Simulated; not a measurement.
**RaBr2 (CdI2 type): how the settings move a single-point run**

Question: which choices in the input matter for RaBr2 (CdI2 type)?

Method: reference: DFT PBEsol, scalar-relativistic, plane waves, PAW.

5 further runs of the same task are left out: 5 set aside as unsound or not needed.

## (1) Starting point

It takes space group P-3m1 (No. 164, trigonal). Conventional cell: a = 5.055 Å, b = 5.055 Å, c = 8.907 Å, α = 90.00°, β = 90.00°, γ = 120.00°. Ra (site symmetry -3m) is surrounded by 6 Br at 3.28 Å. Around Br (site symmetry 3m) lie 3 Ra at 3.28 Å.

Coordinates:

```
CELL_PARAMETERS angstrom
5.05465 0.00000 0.00000
-2.52732 4.37745 0.00000
0.00000 0.00000 8.90739
ATOMIC_POSITIONS crystal
Ra 0.00000 0.00000 0.00000
Br 0.33333 0.66667 0.16829
Br 0.66667 0.33333 0.83171
```

## (2) The reference run

The input, input.yaml:

```yaml
crystal:
  lattice:
    - [5.0546469397, 0.0, 0.0]
    - [-2.5273234698, 4.3774526569, 0.0]
    - [0.0, 0.0, 8.907390687]
  atoms:
    - { symbol: Ra, position: [0.0, 0.0, 0.0] }
    - { symbol: Br, position: [0.3333333333, 0.6666666667, 0.1682882032] }
    - { symbol: Br, position: [0.6666666667, 0.3333333333, 0.8317117968] }
basis:
  ecutwfc: 600
  ecutrho_ratio: 5
kpoints:
  mp_grid: { grid: [6, 6, 4] }
  band_path:
    path:
      - [[0.0, 0.0, 0.0], [0.5, 0.0, 0.0], [0.33333333, 0.33333333, 0.0], [0.0, 0.0, 0.0], [0.0, 0.0, 0.5], [0.5, 0.0, 0.5], [0.33333333, 0.33333333, 0.5], [0.0, 0.0, 0.5]]
      - [[0.5, 0.0, 0.5], [0.5, 0.0, 0.0]]
      - [[0.33333333, 0.33333333, 0.5], [0.33333333, 0.33333333, 0.0]]
    npoints: 14
hamiltonian:
  xc: pbesol
scf:
  occupations: { method: gaussian, width: 0.05 }
  n_extra_bands: 12
output:
  forces: true
  stress: true
  eigenvalues: true
  populations: true
  dos: { projected: true, de: 0.02, nscf_kmesh: { grid: [9, 9, 6] } }
  bader: false
  write_density: true
  write_potential: true
  elf: true
  volumetric_format: npy
```

The run is started by

```
dft run input.yaml --threads 4 --pin off --max-ram 4096MiB --backend cpu --events-out ev --progress --plain --runs-dir out
```

From the output:

```text
[...]
Basis set: ecut = 600 eV, 6545 PW (Γ), exchange–correlation on 96×96×160 points (8 copies of the dense FFT grid, shifted against one another)
[...]
k-points: 24 of 144
[...]
SCF iter   1: F=—  HF=-20664.845338 eV  |F-HF|=—  |Δ(HF+E_count)|=         —  Δρ=1.58e-2  dr2=1.29e0  ethr=3.10e-3  ⟨swp⟩=8.5  Hψ=4476  notcnv=0  defer=12
preconditioner: auto → Resta (q_TF=auto, 2.036 Å⁻¹)  ε∞=1.9  [insulator: Δε(μ)=5.163 eV  Ē_g=13.451 eV  σ=0.050 eV  W_gap=1.00  n_scr=34 (ndim 8)  ℏωp=12.4 eV  f_vac=0.342  D(μ)=0.00/eV (n_scr^D=0)  ε∞_Penn≈1.9]
SCF iter   2: F=—  HF=-20664.489406 eV  |F-HF|=—  |Δ(HF+E_count)|=   3.56e-1  Δρ=6.38e-3  dr2=1.66e-1  ethr=3.10e-3  ⟨swp⟩=3.0  Hψ=1236  notcnv=0  defer=148
[...]
SCF iter   6: F=—  HF=-20664.513309 eV  |F-HF|=—  |Δ(HF+E_count)|=   2.19e-4  Δρ=1.85e-5  dr2=8.95e-7  ethr=1.69e-7  ⟨swp⟩=2.0  Hψ=1046  notcnv=0  defer=148
SCF iter   7: F=-20664.513312 eV  HF=-20664.513311 eV  |F-HF|=6.85e-8  |Δ(HF+E_count)|=   2.96e-6  Δρ=3.04e-6  dr2=2.68e-8  ethr=2.94e-10  ⟨swp⟩=21.8  Hψ=7326  notcnv=0
[...]
SCF converged after 7 iterations
Free energy (F): -20664.513312 eV
[...]
E sigma→0 (E₀):  -20664.513312 eV
Fermi energy:    1.569862 eV
[...]
  P = ⅓ Tr σ = -0.0118 GPa (-0.118 kbar)
[...]
```

Wall time 15 s (4 threads of an Arm CPU, shared host); peak memory 1.2 GiB.

## (3) Changing settings: dispersion d4, occupations.method cold, occupations.width 0.005

The input, input.yaml:

```yaml
crystal:
  lattice:
    - [5.054646939676, -2.886737894525e-11, 0.0]
    - [-2.527323469813, 4.377452656935, 0.0]
    - [0.0, 0.0, 8.907390687]
  atoms:
    - { symbol: Ra, position: [0.0, 0.0, 0.0] }
    - { symbol: Br, position: [0.3333333333333, 0.6666666666667, 0.1682882032] }
    - { symbol: Br, position: [0.6666666666667, 0.3333333333333, 0.8317117968] }
basis:
  ecutwfc: 600
  ecutrho_ratio: 5
kpoints:
  mp_grid: { grid: [6, 6, 4] }
hamiltonian:
  xc: pbesol
  dispersion: d4
scf:
  occupations: { method: cold, width: 0.005 }
output:
  forces: true
  stress: true
```

The run is started by

```
dft run input.yaml --threads 4 --pin off --max-ram 4096MiB --backend cpu --events-out ev --progress --plain --runs-dir out
```

The log of the run (excerpt; [...] marks lines left out):

```text
Warning: RAYON_NUM_THREADS=4 ignored (pool sized by the plan → 4); use --threads N
[...]
Pseudopotentials: kind: paw
Pseudopotential: Ra, paw, valence charge 20, recommended cutoff 540 eV (normal), Ra.paw
Pseudopotential: Br, paw, valence charge 7, recommended cutoff 420 eV (normal), Br.paw
Functional definition: PBEsol
[...]
Crystal: 3 atoms, lattice volume = 197.089 Å³
Basis set: ecut = 600 eV, 6545 PW (Γ), exchange–correlation on 96×96×160 points (8 copies of the dense FFT grid, shifted against one another)
Bands: 21, of which v1, the nominal top of the filled ones, is band 17 counted from 1 (16 counted from 0)
Symmetry: 12 space group operations
Space group: P-3m1 (ITA 164), of the structure as read, at distance tolerance 5.8e-5 Å
k-points: 24 of 144
[...]
SCF iter   1: F=—  HF=-20665.113689 eV  |F-HF|=—  |Δ(HF+E_count)|=         —  Δρ=1.58e-2  dr2=1.29e0  ethr=3.10e-3  ⟨swp⟩=10.0  Hψ=3327  notcnv=0
[...]
SCF iter   7: F=-20664.784680 eV  HF=-20664.784680 eV  |F-HF|=6.60e-8  |Δ(HF+E_count)|=   4.13e-6  S|Δr|=    0.00e0  Δρ=3.46e-6  dr2=2.97e-8  ethr=2.94e-10  ⟨swp⟩=6.1  Hψ=2301  notcnv=0
[...]
SCF converged after 7 iterations
Stability not checked: this state was not tested for a lower state beside it, because cold or Methfessel-Paxton smearing, or corrected tetrahedra, fill the levels in a way that the test cannot read (fill_not_monotonic; see scf.lower_state_search)
Free energy (F): -20664.784680 eV
[...]
E sigma→0 (E₀):  -20664.784680 eV
Fermi energy:    1.572923 eV
Step filling:    the computed levels leave a gap of 4.5997 eV = 919.9 smearing widths at the electron count; against every level under it full and every level over it empty, smearing changes F+E_penalty+E_count by +0.00e0 meV and its σ→0 estimate by +0.00e0 meV
[...]
--- Forces (eV/Å), atoms counted from 1 ---
  atom   1  Ra     0.00000000     0.00000000     0.00000000
  atom   2  Br    -0.00000000     0.00000000    -0.00464454
  atom   3  Br     0.00000000    -0.00000000     0.00464454
[...]
--- Stress (GPa, compression-positive) ---
       -0.257996       0.000000       0.000000
        0.000000      -0.257996       0.000000
        0.000000      -0.000000      -0.189613
  P = ⅓ Tr σ = -0.2352 GPa (-2.352 kbar)
```

It took 2.7 s on 4 threads of an Arm CPU, shared host; peak memory 0.92 GiB.

The energy moves by -90.5 meV/atom, nearly all of it the dispersion term itself (-90.5 meV/atom); that offset belongs to the model and is no gain or loss of stability.

## (4) Variant: lower_state_search full, accuracy medium

The input, input.yaml:

```yaml
crystal:
  lattice:
    - [5.054646939676, -2.886737894525e-11, 0.0]
    - [-2.527323469813, 4.377452656935, 0.0]
    - [0.0, 0.0, 8.907390687]
  atoms:
    - { symbol: Ra, position: [0.0, 0.0, 0.0] }
    - { symbol: Br, position: [0.3333333333333, 0.6666666666667, 0.1682882032] }
    - { symbol: Br, position: [0.6666666666667, 0.3333333333333, 0.8317117968] }
basis:
  ecutwfc: 600
  ecutrho_ratio: 5
kpoints:
  mp_grid: { grid: [6, 6, 4] }
hamiltonian:
  xc: pbesol
scf:
  occupations: { method: gaussian, width: 0.05 }
  lower_state_search: full
output:
  forces: true
  stress: true
  write_density: true
  write_potential: true
  elf: true
  volumetric_format: npy
accuracy: medium
```

The run is started by

```
dft run input.yaml --threads 4 --pin off --max-ram 4096MiB --backend cpu --events-out ev --progress --plain --runs-dir out
```

The log of the run (excerpt; [...] marks lines left out):

```text
Warning: RAYON_NUM_THREADS=4 ignored (pool sized by the plan → 4); use --threads N
the run goes by scf.lower_state_search full: where its kind and settings allow, a search for a lower-energy state can add stability tests and further SCF calculations, which can take many times as long as the SCF (see the manual's entry of the key); standard usually adds fewer, off none
[...]
[... 4 set-up lines as earlier in the session ...]
[...]
Crystal: 3 atoms, lattice volume = 197.089 Å³
Basis set: ecut = 600 eV, 6545 PW (Γ), exchange–correlation on 96×96×160 points (8 copies of the dense FFT grid, shifted against one another)
Bands: 21, of which v1, the nominal top of the filled ones, is band 17 counted from 1 (16 counted from 0)
[... 2 set-up lines as earlier in the session ...]
k-points: 24 of 144
[...]
WARN: The output density's exchange-correlation potential varies sharply where the density is thin. Do not read a vacuum level from v_tot or v_xc, or from such a field of the output density. On a cell that repeats whose density bears no net charge and no dipole along the vacuum's axis use [...]
an SCF from the run's close, with 11 of the crystal's symmetry operations given up (76 k-points in place of 24), reached no lower state that the run goes on to. This is no proof of a minimum
SCF converged after 7 iterations
Free energy (F): -20664.513312 eV
[...]
E sigma→0 (E₀):  -20664.513312 eV
Fermi energy:    1.569874 eV
[...]
--- Forces (eV/Å), atoms counted from 1 ---
  atom   1  Ra    -0.00000000     0.00000000     0.00000000
  atom   2  Br    -0.00000000    -0.00000000    -0.00016416
  atom   3  Br     0.00000000     0.00000000     0.00016416
[...]
--- Stress (GPa, compression-positive) ---
       -0.012856       0.000000      -0.000000
        0.000000      -0.012856      -0.000000
        0.000000      -0.000000      -0.009829
  P = ⅓ Tr σ = -0.0118 GPa (-0.118 kbar)
--- Band table (eV; the first three rows and the last of 24) ---
[... band rows left out ...]
[...]
```

Run time: 48 s. Hardware: 4 threads of an Arm CPU, shared host; peak memory 1.2 GiB.

The changed input (search for lower states and accuracy level) leaves the energy the same to the digits printed.

## (5) All runs together

```
                                                               run     ending                                          energy change  pressure (GPa)  gap (eV)  force (eV/Å)  cycles   time
                                                         reference  converged                                                      0             0.0      4.60          0.00       7   15 s
1: dispersion d4, occupations.method cold, occupations.width 0.005  converged  -90.5 meV/atom (σ→0) (offset of the dispersion model)            -0.2      4.60          0.00       7  2.7 s
                       2: lower_state_search full, accuracy medium  converged                                           0.0 meV/atom             0.0      4.60          0.00       7   48 s
```

Times don't compare one to one where runs were asked for different outputs or read a saved state (see the inputs); cycles may leave out searches for a lower state.

Residual by cycle in the longest SCF loop of each run; runs are numbered as in the table. The quantity is the density residual dr2, in eV.

```
cycle  reference   run 1   run 2
    1       1.29    1.29    1.29
    2      0.166   0.199   0.199
    3     0.0193  0.0207  0.0207
    4     9.0e-4  9.6e-4  9.6e-4
    5     5.7e-5  6.8e-5  6.8e-5
    6     9.0e-7  1.1e-6  1.1e-6
    7     2.7e-8  3.0e-8  3.0e-8
```

«lower_state_search full, accuracy medium» leaves the energy as it was. The pressure spans -0.2 to 0.0 GPa over the reference and the converged variants. The gap of the reference lacks spin-orbit coupling, though the cell holds Ra.

These are semilocal Kohn-Sham gaps, which aren't the measured quantity. Such gaps usually fall short of the measured ones.
